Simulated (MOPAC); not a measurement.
# CH3BrClFSi (SMILES F[SiH2]C(Cl)Br) at PM6

What is the electrostatic solvation energy at fixed shape (COSMO, hexane) of CH3BrClFSi at PM6? 

The calculation is run with MOPAC 23.2.5.

5 further runs of the same task are left out: 5 set aside as unsound or not needed.

### Step 1. The molecule

The species is CH3BrClFSi (8 atoms), meant as a singlet with charge 0. SMILES: `F[SiH2]C(Cl)Br`. The shape comes from a force field and isn't a relaxed structure. This is one conformer, not always the lowest.

Bond lengths: F1–Si2 1.604 Å, Si2–C3 1.834 Å, C3–Cl4 1.683 Å, C3–Br5 1.977 Å, Si2–H6 1.504 Å, Si2–H7 1.518 Å, C3–H8 1.109 Å. Some angles: F1–Si2–C3 108.6°, Si2–C3–Cl4 113.7°, Si2–C3–Br5 110.1°, Cl4–C3–Br5 107.3°, F1–Si2–H6 110.9°, F1–Si2–H7 105.8°, C3–Si2–H6 112.5°, C3–Si2–H7 111.8°, Si2–C3–H8 112.0°, Cl4–C3–H8 111.1°.

### Step 2. Energy and gradient at PM6

Contents of calc.mop:

```
PM6 1SCF BONDS GRADIENTS DISP AUX(PRECISION=6) THREADS=1
CH3BrClFSi, PM6

F     -1.153200 1    -0.405400 1     1.758200 1
Si    -0.200800 1     0.442900 1     0.785000 1
C      0.163900 1    -0.567100 1    -0.702200 1
Cl    -1.162500 1    -0.783600 1    -1.715200 1
Br     1.589000 1     0.288200 1    -1.772100 1
H     -0.825200 1     1.767500 1     0.442500 1
H      1.052600 1     0.739500 1     1.587600 1
H      0.628200 1    -1.539100 1    -0.439600 1
```

Started as:

```bash
mopac calc.mop
```

calc.out:

```text
MOPAC v23.2.5
PM6 CALCULATION RESULTS
[...]
           Empirical Formula: C H3 F Si Cl Br  =     8 atoms
      MOLECULAR POINT GROUP   :   C1
[...]
     SCF FIELD WAS ACHIEVED
[...]
                              SUM =        -91.61193 KCAL/MOL = FINAL HEAT OF FORMATION
          TOTAL ENERGY            =      -1191.49588 EV
          ELECTRONIC ENERGY       =      -3167.53234 EV
          CORE-CORE REPULSION     =       1976.03645 EV
          COSMO AREA              =        140.67 SQUARE ANGSTROMS
          COSMO VOLUME            =        137.16 CUBIC ANGSTROMS
          GRADIENT NORM           =         98.94030          =       34.98068 PER ATOM
          IONIZATION POTENTIAL    =         10.258367 EV
          HOMO LUMO ENERGIES (EV) =        -10.258 -1.041
          NO. OF FILLED LEVELS    =         16
          MOLECULAR WEIGHT        =        177.4756         POINT GROUP:  C1
[...]
                             CARTESIAN COORDINATES
   1    F       -1.153200000    -0.405400000     1.758200000
   2   Si       -0.200800000     0.442900000     0.785000000
   3    C        0.163900000    -0.567100000    -0.702200000
   4   Cl       -1.162500000    -0.783600000    -1.715200000
   5   Br        1.589000000     0.288200000    -1.772100000
   6    H       -0.825200000     1.767500000     0.442500000
   7    H        1.052600000     0.739500000     1.587600000
   8    H        0.628200000    -1.539100000    -0.439600000
           Empirical Formula: C H3 F Si Cl Br  =     8 atoms
      MOLECULAR POINT GROUP   :   C1
[...]
              NET ATOMIC CHARGES AND DIPOLE CONTRIBUTIONS
  ATOM NO.   TYPE          CHARGE      No. of ELECS.   s-Pop       p-Pop       d-Pop
    1          F          -0.339846        7.3398     1.93192     5.40793
    2         Si           0.543714        3.4563     1.13796     1.43453     0.88380
    3          C          -0.346506        4.3465     1.14407     3.20243
    4         Cl          -0.012906        7.0129     1.98778     5.01749     0.00764
    5         Br          -0.094886        7.0949     1.98822     5.09874     0.00792
    6          H           0.021797        0.9782     0.97820
    7          H           0.023108        0.9769     0.97689
    8          H           0.205525        0.7945     0.79448
 DIPOLE           X         Y         Z       TOTAL
 POINT-CHG.     1.084     1.427     1.051     2.078
 HYBRID        -0.255    -1.356    -0.917     1.657
 SUM            0.829     0.071     0.135     0.843
[...]
 * JOB ENDED NORMALLY *
[...]
```

It took 0.04 s on 1 thread of Arm Neoverse N1, shared host.

### Step 3. A single-point energy at PM6 (COSMO hexane)

Contents of calc.py:

```python
from ase.calculators.mopac import MOPAC
from ase import Atoms

mol = Atoms(
    ['F', 'Si', 'C', 'Cl', 'Br', 'H', 'H', 'H'],
    positions=[
        [-1.153200, -0.405400, 1.758200],
        [-0.200800, 0.442900, 0.785000],
        [0.163900, -0.567100, -0.702200],
        [-1.162500, -0.783600, -1.715200],
        [1.589000, 0.288200, -1.772100],
        [-0.825200, 1.767500, 0.442500],
        [1.052600, 0.739500, 1.587600],
        [0.628200, -1.539100, -0.439600],
    ],
)
calc = MOPAC(label="job", method="PM6", task="1SCF GRADIENTS MULLIK EPS=1.88 AUX(PRECISION=6) THREADS=1")
mol.calc = calc
epot = mol.get_potential_energy()
print("E =", round(epot, 6), "eV")
print("forces (eV/A):")
for sym, f in zip(mol.get_chemical_symbols(), mol.get_forces()):
    print(f"{sym:2s} {f[0]:10.5f} {f[1]:10.5f} {f[2]:10.5f}")
print("dipole (e A):", mol.get_dipole_moment().round(4))
homo, lumo = calc.get_homo_lumo_levels()
print(f"HOMO {homo:.3f} eV, LUMO {lumo:.3f} eV, gap {lumo - homo:.3f} eV")
print("heat of formation (kcal/mol): %.4f" % (calc.get_final_heat_of_formation() / 0.0433641153))
```

Started as:

```bash
export ASE_MOPAC_COMMAND="mopac PREFIX.mop > /dev/null 2>&1"
python calc.py
```

What it wrote:

```text
E = -4.025882 eV
forces (eV/A):
F    -0.03562    0.06505   -0.13194
Si    0.56478    2.03559    1.51142
C     1.66148   -0.14106    0.02237
Cl   -2.20372   -0.49003   -1.25257
Br    0.55127    0.41903   -0.00573
H     0.05529   -0.82358    0.10766
H    -0.72563   -0.43127   -0.49421
H     0.13215   -0.63372    0.24300
dipole (e A): [0.1897 0.0181 0.0381]
HOMO -10.263 eV, LUMO -1.023 eV, gap 9.240 eV
heat of formation (kcal/mol): -92.8390
```

The calculator wrote job.mop:

```
PM6 1SCF GRADIENTS MULLIK EPS=1.88 AUX(PRECISION=6) THREADS=1 DISP RELSCF=0.0001 
Title: ASE calculation

 F  -1.1532 1 -0.4054 1 1.7582 1
 Si -0.2008 1 0.4429 1 0.785 1
 C  0.1639 1 -0.5671 1 -0.7022 1
 Cl -1.1625 1 -0.7836 1 -1.7152 1
 Br 1.589 1 0.2882 1 -1.7721 1
 H  -0.8252 1 1.7675 1 0.4425 1
 H  1.0526 1 0.7395 1 1.5876 1
 H  0.6282 1 -1.5391 1 -0.4396 1
```

Run time: 0.26 s. Hardware: 1 thread of Arm Neoverse N1, shared host.

### Step 4. Outcome

Level: PM6.

| quantity | value |
| --- | --- |
| gas phase: total energy | -43.78667 Eh |
| gas phase: dipole moment | 0.84 D |
| gas phase: HOMO energy | -10.26 eV |
| gas phase: LUMO energy | -1.04 eV |
| gas phase: HOMO–LUMO gap | 9.22 eV |
| gas phase: heat of formation at this unrelaxed shape | -91.6 kcal/mol |
| gas phase: largest force on an atom | 2.551 eV/Å |
| COSMO, hexane: total energy | -43.78862 Eh |
| COSMO, hexane: dipole moment | 0.93 D |
| COSMO, hexane: HOMO energy | -10.26 eV |
| COSMO, hexane: LUMO energy | -1.02 eV |
| COSMO, hexane: HOMO–LUMO gap | 9.24 eV |
| COSMO, hexane: heat of formation at this unrelaxed shape | -92.8 kcal/mol |
| COSMO, hexane: largest force on an atom | 2.597 eV/Å |
| energy change from gas to solvent at fixed shape | -0.053 eV |

What this shows: The solvent model (COSMO, hexane) lowers the energy by 0.05 eV (−5.1 kJ/mol) at the same shape. It holds the electrostatic part alone, without cavity or dispersion terms. The largest force (COSMO, hexane) is 2.60 eV/Å: the shape isn't a stationary point for this species at this level. The largest force (gas phase) is 2.55 eV/Å: the shape isn't a stationary point for this species at this level.
